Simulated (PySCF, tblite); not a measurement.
# PN: metal-cation adducts, part 3 of 3

tblite 0.8.0 and PySCF 2.14.0. Atoms count from 0. Earlier steps stand in the parts before.

## (28) Single point (NaPN+): OPBE/def2-TZVP

Geometry: PBE0-D3(BJ)/def2-SVP.

What the job is given:

```
{"job": {"kind": "sp", "xc": "OPBE", "basis": "def2-TZVP", "grid": 1}, "charge": 1, "multiplicity": 1}
N      0.820842     0.067328    -0.007355
P     -0.659128    -0.014593    -0.040497
Na     3.090504     0.183778     0.035995
```

Standard output:

```text
final grid: 17648 points
cycle   1  E = -558.0075673877  dE =  3.818e-01  |g| = 6.613e-01  |ddm| = 1.645e+00
cycle   2  E = -556.3208261323  dE =  1.687e+00  |g| = 2.249e+00  |ddm| = 1.857e+00
cycle   3  E = -558.1058380804  dE = -1.785e+00  |g| = 2.030e-01  |ddm| = 1.686e+00
cycle   4  E = -558.1179292907  dE = -1.209e-02  |g| = 5.998e-02  |ddm| = 2.079e-01
cycle   5  E = -558.1187618237  dE = -8.325e-04  |g| = 9.618e-03  |ddm| = 4.906e-02
cycle   6  E = -558.1187830680  dE = -2.124e-05  |g| = 7.337e-04  |ddm| = 9.766e-03
cycle   7  E = -558.1187831338  dE = -6.579e-08  |g| = 5.331e-04  |ddm| = 1.149e-03
cycle   8  E = -558.1187832019  dE = -6.814e-08  |g| = 8.068e-05  |ddm| = 2.646e-04
cycle   9  E = -558.1187832036  dE = -1.644e-09  |g| = 1.945e-05  |ddm| = 5.650e-05
converged SCF energy = -558.1187832036
```

It took 1.6 s on 1 thread of Arm Neoverse V1, shared host.

## (29) Metal-cation adducts: OPBE/def2-TZVP

This step combines the energies above: geometries from PBE0-D3(BJ)/def2-SVP, zero-point and thermal terms from PBE0-D3(BJ)/def2-SVP.

What the job is given:

```
{"job": {"kind": "mc", "partners": ["Be2+", "Cu+", "Na+"], "geom": {"xc": "PBE0", "basis": "def2-SVP", "d3": "d3bj", "grid": 1}, "hess": 1, "level": {"xc": "OPBE", "basis": "def2-TZVP", "grid": 1}}, "charge": 0, "multiplicity": 1}
N      0.746975    -0.006133    -0.005339
P     -0.741470     0.008552    -0.022955
```

Output (the driver's rows laid out field by field):

```text
metal-cation adducts, OPBE/def2-TZVP // PBE0-D3(BJ)/def2-SVP

row 1
  formula                 BeNP
  charge                  2
  multiplicity            1
  smiles                  N#P.[Be+2]
  kept                    yes
  pieces                  1
  point_group             Cinfv
  partner                 Be2+
  start_atom              0
  bound_to                0 N 1.547
  nearest                 0 N 1.547
  parent_bonds_kept       yes
  electronic              785.32
  enthalpy                779.82
  free_energy             746.6
  partner_charge          1.781

row 2
  formula                 CuNP
  charge                  1
  multiplicity            1
  smiles                  N#P.[Cu+]
  kept                    yes
  pieces                  1
  point_group             Cinfv
  partner                 Cu+
  start_atom              0
  bound_to                0 N 1.852
  nearest                 0 N 1.852
  parent_bonds_kept       yes
  electronic              231.53
  enthalpy                229.06
  free_energy             197.58
  partner_charge          0.838

row 3
  formula                 CuNP
  charge                  1
  multiplicity            1
  smiles                  N#P.[Cu+]
  kept                    yes
  pieces                  1
  point_group             Cinfv
  partner                 Cu+
  start_atom              1
  bound_to                1 P 2.253
  nearest                 1 P 2.253
  parent_bonds_kept       yes
  electronic              68.85
  enthalpy                68.62
  free_energy             38.86
  partner_charge          0.789

row 4
  formula                 NNaP
  charge                  1
  multiplicity            1
  smiles                  N#P.[Na+]
  kept                    yes
  pieces                  1
  point_group             Cinfv
  partner                 Na+
  start_atom              0
  bound_to                0 N 2.273
  nearest                 0 N 2.273
  parent_bonds_kept       yes
  electronic              110.02
  enthalpy                108.04
  free_energy             79.73
  partner_charge          0.906

row 5
  formula                 NNaP
  charge                  1
  multiplicity            1
  smiles                  N#P.[Na+]
  kept                    yes
  pieces                  2
  point_group             Cinfv
  partner                 Na+
  start_atom              1
  nearest                 1 P 3.581
  parent_bonds_kept       yes
  electronic              -13.49
  enthalpy                -14.74
  free_energy             -35.1
  partner_charge          0.949
```

Wall time 17 s (1 thread of Arm Neoverse V1, shared host).

Some single points behind these values are not shown above.

Energy given off on binding (kJ/mol, gas phase, 298 K for the thermal columns):

```
  partner  nearest atom  electronic  enthalpy  free energy
     Be2+    N0, 1.55 Å       785.3     779.8        746.6
Cu+ at N0    N0, 1.85 Å       231.5     229.1        197.6
Cu+ at P1    P1, 2.25 Å        68.8      68.6         38.9
Na+ at N0    N0, 2.27 Å       110.0     108.0         79.7
Na+ at P1    P1, 3.58 Å       -13.5     -14.7        -35.1
```

## (30) Single point (PN): r2SCAN-D3(BJ)/def2-TZVP

Geometry: PBE0-D3(BJ)/def2-SVP.

What the job is given:

```
{"job": {"kind": "sp", "xc": "r2SCAN", "basis": "def2-TZVP", "d3": "d3bj", "grid": 3, "scf": {"level_shift": 0.3, "max_cycle": 100}}, "charge": 0, "multiplicity": 1}
N      0.746975    -0.006133    -0.005339
P     -0.741470     0.008552    -0.022955
```

Standard output:

```text
final grid: 33088 points
cycle   1  E = -395.9822879466  dE =  1.234e-01  |g| = 4.641e-01  |ddm| = 1.423e+00
cycle   2  E = -395.9010231861  dE =  8.126e-02  |g| = 7.796e-01  |ddm| = 6.886e-01
cycle   3  E = -396.0016683955  dE = -1.006e-01  |g| = 3.728e-01  |ddm| = 2.403e-01
cycle   4  E = -396.0322069641  dE = -3.054e-02  |g| = 1.505e-01  |ddm| = 1.336e-01
cycle   5  E = -396.0374714294  dE = -5.264e-03  |g| = 6.621e-02  |ddm| = 5.239e-02
cycle   6  E = -396.0385642103  dE = -1.093e-03  |g| = 3.120e-02  |ddm| = 2.413e-02
cycle   7  E = -396.0387911796  dE = -2.270e-04  |g| = 1.817e-02  |ddm| = 1.184e-02
cycle   8  E = -396.0388631001  dE = -7.192e-05  |g| = 1.094e-02  |ddm| = 6.097e-03
cycle   9  E = -396.0388888353  dE = -2.574e-05  |g| = 6.523e-03  |ddm| = 3.304e-03
cycle  10  E = -396.0388977919  dE = -8.957e-06  |g| = 3.914e-03  |ddm| = 1.830e-03
cycle  11  E = -396.0389010024  dE = -3.210e-06  |g| = 2.344e-03  |ddm| = 1.048e-03
cycle  12  E = -396.0389021411  dE = -1.139e-06  |g| = 1.415e-03  |ddm| = 6.099e-04
cycle  13  E = -396.0389025514  dE = -4.104e-07  |g| = 8.594e-04  |ddm| = 3.618e-04
cycle  14  E = -396.0389027030  dE = -1.516e-07  |g| = 5.189e-04  |ddm| = 2.192e-04
cycle  15  E = -396.0389027581  dE = -5.509e-08  |g| = 3.134e-04  |ddm| = 1.317e-04
cycle  16  E = -396.0389027783  dE = -2.017e-08  |g| = 1.885e-04  |ddm| = 7.979e-05
cycle  17  E = -396.0389027856  dE = -7.301e-09  |g| = 1.133e-04  |ddm| = 4.803e-05
cycle  18  E = -396.0389027883  dE = -2.642e-09  |g| = 6.813e-05  |ddm| = 2.889e-05
level shift removed, Fock matrix diagonalised once more
converged SCF energy = -396.0389027883
```

Run time: 3.1 s. Hardware: 1 thread of Arm Neoverse V1, shared host.

## (31) Single point (BePN (+2)): r2SCAN-D3(BJ)/def2-TZVP

Geometry: PBE0-D3(BJ)/def2-SVP.

What the job is given:

```
{"job": {"kind": "sp", "xc": "r2SCAN", "basis": "def2-TZVP", "d3": "d3bj", "grid": 3, "scf": {"level_shift": 0.3, "max_cycle": 100}}, "charge": 2, "multiplicity": 1}
N      0.821817     0.053526    -0.009353
P     -0.669977    -0.005744    -0.041535
Be     2.367657     0.115801     0.024680
```

Standard output:

```text
final grid: 46808 points
cycle   1  E = -409.9113751006  dE =  1.088e+00  |g| = 3.849e-01  |ddm| = 1.742e+00
cycle   2  E = -409.9824565255  dE = -7.108e-02  |g| = 1.573e-01  |ddm| = 6.455e-01
cycle   3  E = -409.9908694772  dE = -8.413e-03  |g| = 7.306e-02  |ddm| = 1.997e-01
cycle   4  E = -409.9925089733  dE = -1.639e-03  |g| = 4.821e-02  |ddm| = 8.600e-02
cycle   5  E = -409.9932187181  dE = -7.097e-04  |g| = 1.195e-02  |ddm| = 3.238e-02
cycle   6  E = -409.9933273871  dE = -1.087e-04  |g| = 4.723e-03  |ddm| = 1.422e-02
cycle   7  E = -409.9933517410  dE = -2.435e-05  |g| = 2.604e-03  |ddm| = 7.607e-03
cycle   8  E = -409.9933583054  dE = -6.564e-06  |g| = 1.327e-03  |ddm| = 3.601e-03
cycle   9  E = -409.9933600034  dE = -1.698e-06  |g| = 6.734e-04  |ddm| = 1.851e-03
cycle  10  E = -409.9933604343  dE = -4.309e-07  |g| = 4.015e-04  |ddm| = 9.639e-04
cycle  11  E = -409.9933605596  dE = -1.252e-07  |g| = 2.099e-04  |ddm| = 5.003e-04
cycle  12  E = -409.9933605936  dE = -3.404e-08  |g| = 1.081e-04  |ddm| = 2.630e-04
cycle  13  E = -409.9933606027  dE = -9.068e-09  |g| = 5.930e-05  |ddm| = 1.371e-04
level shift removed, Fock matrix diagonalised once more
converged SCF energy = -409.9933606027
```

Run time: 4.3 s. Hardware: 1 thread of Arm Neoverse V1, shared host.

## (32) Single point (Be (+2)): r2SCAN-D3(BJ)/def2-TZVP

Geometry: atom.

What the job is given:

```
{"job": {"kind": "sp", "xc": "r2SCAN", "basis": "def2-TZVP", "d3": "d3bj", "grid": 3, "scf": {"level_shift": 0.3, "max_cycle": 100}}, "charge": 2, "multiplicity": 1}
Be     0.000000     0.000000     0.000000
```

Standard output:

```text
final grid: 13728 points
cycle   1  E = -13.6565435580  dE =  9.897e-01  |g| = 7.773e-02  |ddm| = 1.213e+00
cycle   2  E = -13.6571170953  dE = -5.735e-04  |g| = 1.032e-02  |ddm| = 3.093e-02
cycle   3  E = -13.6571233060  dE = -6.211e-06  |g| = 8.849e-04  |ddm| = 3.265e-03
cycle   4  E = -13.6571233911  dE = -8.510e-08  |g| = 5.569e-05  |ddm| = 4.113e-04
cycle   5  E = -13.6571233914  dE = -3.548e-10  |g| = 3.330e-06  |ddm| = 2.410e-05
level shift removed, Fock matrix diagonalised once more
converged SCF energy = -13.6571233914
```

Run time: 0.15 s. Hardware: 1 thread of Arm Neoverse V1, shared host.

## (33) Single point (CuPN+): r2SCAN-D3(BJ)/def2-TZVP

Geometry: PBE0-D3(BJ)/def2-SVP.

What the job is given:

```
{"job": {"kind": "sp", "xc": "r2SCAN", "basis": "def2-TZVP", "d3": "d3bj", "grid": 3, "scf": {"level_shift": 0.3, "max_cycle": 100}}, "charge": 1, "multiplicity": 1}
N      0.841523     0.062051    -0.008102
P     -0.637635    -0.009070    -0.039555
Cu     2.691543     0.146976     0.029049
```

Standard output:

```text
final grid: 53728 points
cycle   1  E = -2035.2992270474  dE =  1.064e+00  |g| = 3.429e+00  |ddm| = 1.940e+00
cycle   2  E = -2033.6508887197  dE =  1.648e+00  |g| = 5.844e+00  |ddm| = 2.633e+00
cycle   3  E = -2035.9811780201  dE = -2.330e+00  |g| = 1.701e+00  |ddm| = 1.261e+00
cycle   4  E = -2036.3089081706  dE = -3.277e-01  |g| = 2.064e-01  |ddm| = 8.608e-01
cycle   5  E = -2036.3163642434  dE = -7.456e-03  |g| = 1.394e-01  |ddm| = 2.346e-01
cycle   6  E = -2036.3202683968  dE = -3.904e-03  |g| = 6.739e-02  |ddm| = 8.487e-02
cycle   7  E = -2036.3208908406  dE = -6.224e-04  |g| = 2.367e-02  |ddm| = 3.642e-02
cycle   8  E = -2036.3209792550  dE = -8.841e-05  |g| = 3.739e-03  |ddm| = 1.783e-02
cycle   9  E = -2036.3209873567  dE = -8.102e-06  |g| = 2.304e-03  |ddm| = 8.336e-03
cycle  10  E = -2036.3209890823  dE = -1.726e-06  |g| = 2.260e-03  |ddm| = 3.649e-03
cycle  11  E = -2036.3209900238  dE = -9.415e-07  |g| = 1.193e-03  |ddm| = 1.958e-03
cycle  12  E = -2036.3209903570  dE = -3.332e-07  |g| = 4.177e-04  |ddm| = 1.160e-03
cycle  13  E = -2036.3209904481  dE = -9.108e-08  |g| = 1.663e-04  |ddm| = 6.720e-04
cycle  14  E = -2036.3209904753  dE = -2.717e-08  |g| = 1.259e-04  |ddm| = 3.759e-04
cycle  15  E = -2036.3209904880  dE = -1.268e-08  |g| = 6.135e-05  |ddm| = 2.406e-04
cycle  16  E = -2036.3209904927  dE = -4.743e-09  |g| = 4.264e-05  |ddm| = 1.546e-04
level shift removed, Fock matrix diagonalised once more
converged SCF energy = -2036.3209904927
```

It took 10 s on 1 thread of Arm Neoverse V1, shared host.

## (34) Single point (Cu+): r2SCAN-D3(BJ)/def2-TZVP

Geometry: atom.

What the job is given:

```
{"job": {"kind": "sp", "xc": "r2SCAN", "basis": "def2-TZVP", "d3": "d3bj", "grid": 3, "scf": {"level_shift": 0.3, "max_cycle": 100}}, "charge": 1, "multiplicity": 1}
Cu     0.000000     0.000000     0.000000
```

Standard output:

```text
final grid: 20640 points
cycle   1  E = -1639.9035761695  dE =  1.636e-01  |g| = 1.846e+00  |ddm| = 9.689e-01
cycle   2  E = -1639.4550369821  dE =  4.485e-01  |g| = 3.228e+00  |ddm| = 1.095e+00
cycle   3  E = -1640.1230709669  dE = -6.680e-01  |g| = 7.391e-01  |ddm| = 5.734e-01
cycle   4  E = -1640.1710833885  dE = -4.801e-02  |g| = 9.447e-02  |ddm| = 1.689e-01
cycle   5  E = -1640.1724687089  dE = -1.385e-03  |g| = 1.136e-02  |ddm| = 3.509e-02
cycle   6  E = -1640.1725222860  dE = -5.358e-05  |g| = 2.697e-03  |ddm| = 9.302e-03
cycle   7  E = -1640.1725266826  dE = -4.397e-06  |g| = 1.552e-03  |ddm| = 3.319e-03
cycle   8  E = -1640.1725273494  dE = -6.668e-07  |g| = 7.133e-04  |ddm| = 1.177e-03
cycle   9  E = -1640.1725274531  dE = -1.036e-07  |g| = 2.887e-04  |ddm| = 4.232e-04
cycle  10  E = -1640.1725274684  dE = -1.534e-08  |g| = 1.113e-04  |ddm| = 1.543e-04
cycle  11  E = -1640.1725274706  dE = -2.195e-09  |g| = 4.241e-05  |ddm| = 5.689e-05
level shift removed, Fock matrix diagonalised once more
converged SCF energy = -1640.1725274706
```

Wall time 0.79 s (1 thread of Arm Neoverse V1, shared host).

## (35) Single point (NaPN+): r2SCAN-D3(BJ)/def2-TZVP

Geometry: PBE0-D3(BJ)/def2-SVP.

What the job is given:

```
{"job": {"kind": "sp", "xc": "r2SCAN", "basis": "def2-TZVP", "d3": "d3bj", "grid": 3, "scf": {"level_shift": 0.3, "max_cycle": 100}}, "charge": 1, "multiplicity": 1}
N      0.820842     0.067328    -0.007355
P     -0.659128    -0.014593    -0.040497
Na     3.090504     0.183778     0.035995
```

Standard output:

```text
final grid: 51184 points
cycle   1  E = -558.0909575308  dE =  3.139e-01  |g| = 4.446e-01  |ddm| = 1.568e+00
cycle   2  E = -558.0412728826  dE =  4.968e-02  |g| = 6.770e-01  |ddm| = 6.166e-01
cycle   3  E = -558.1229710327  dE = -8.170e-02  |g| = 2.655e-01  |ddm| = 2.173e-01
cycle   4  E = -558.1404243929  dE = -1.745e-02  |g| = 6.804e-02  |ddm| = 1.201e-01
cycle   5  E = -558.1418092273  dE = -1.385e-03  |g| = 2.289e-02  |ddm| = 3.667e-02
cycle   6  E = -558.1419883246  dE = -1.791e-04  |g| = 1.177e-02  |ddm| = 1.505e-02
cycle   7  E = -558.1420290108  dE = -4.069e-05  |g| = 7.196e-03  |ddm| = 6.251e-03
cycle   8  E = -558.1420424497  dE = -1.344e-05  |g| = 4.279e-03  |ddm| = 3.002e-03
cycle   9  E = -558.1420468933  dE = -4.444e-06  |g| = 2.514e-03  |ddm| = 1.553e-03
cycle  10  E = -558.1420483701  dE = -1.477e-06  |g| = 1.487e-03  |ddm| = 8.515e-04
cycle  11  E = -558.1420488779  dE = -5.077e-07  |g| = 8.717e-04  |ddm| = 4.754e-04
cycle  12  E = -558.1420490465  dE = -1.687e-07  |g| = 5.189e-04  |ddm| = 2.610e-04
cycle  13  E = -558.1420491047  dE = -5.812e-08  |g| = 3.129e-04  |ddm| = 1.472e-04
cycle  14  E = -558.1420491257  dE = -2.101e-08  |g| = 1.871e-04  |ddm| = 8.649e-05
cycle  15  E = -558.1420491331  dE = -7.472e-09  |g| = 1.112e-04  |ddm| = 5.087e-05
cycle  16  E = -558.1420491358  dE = -2.644e-09  |g| = 6.565e-05  |ddm| = 3.012e-05
level shift removed, Fock matrix diagonalised once more
converged SCF energy = -558.1420491358
```

Wall time 6.7 s (1 thread of Arm Neoverse V1, shared host).

## (36) What came out

The summary covers parts 1 to 3.

```
                                                  quantity                 value
                 strongest single infrared mode (GFN2-xTB)  1593 cm⁻¹, 14 km/mol
                              zero-point energy (GFN2-xTB)          2.3 kcal/mol
                                               point group                 Cinfv
                      rotational constants (main isotopes)      23.65, 23.65 GHz
     binding enthalpy (−ΔH), Be2+ (wB97X-D3(BJ)/def2-TZVP)          815.4 kJ/mol
binding enthalpy (−ΔH), Cu+ at N0 (wB97X-D3(BJ)/def2-TZVP)          251.5 kJ/mol
binding enthalpy (−ΔH), Cu+ at P1 (wB97X-D3(BJ)/def2-TZVP)           62.4 kJ/mol
binding enthalpy (−ΔH), Na+ at N0 (wB97X-D3(BJ)/def2-TZVP)          136.7 kJ/mol
binding enthalpy (−ΔH), Na+ at P1 (wB97X-D3(BJ)/def2-TZVP)          -11.3 kJ/mol
             binding enthalpy (−ΔH), Be2+ (OPBE/def2-TZVP)          779.8 kJ/mol
        binding enthalpy (−ΔH), Cu+ at N0 (OPBE/def2-TZVP)          229.1 kJ/mol
```

The one mode is real. Unscaled tight-binding wavenumbers are off by several per cent, some by more. Its intensities can rank the bands wrongly. The optimisation took 3 steps and gained 0.035 eV; among the close pairs (by a distance rule), N0–P1 changed most, from 1.458 to 1.489 Å (PBE0/def2-SVP). At wB97X-D3(BJ)/def2-TZVP the binding enthalpy (−ΔH) runs from -11.3 kJ/mol (Na+ at P1) to 815.4 kJ/mol (Be2+). At OPBE/def2-TZVP the binding enthalpy (−ΔH) runs from -14.7 kJ/mol (Na+ at P1) to 779.8 kJ/mol (Be2+).
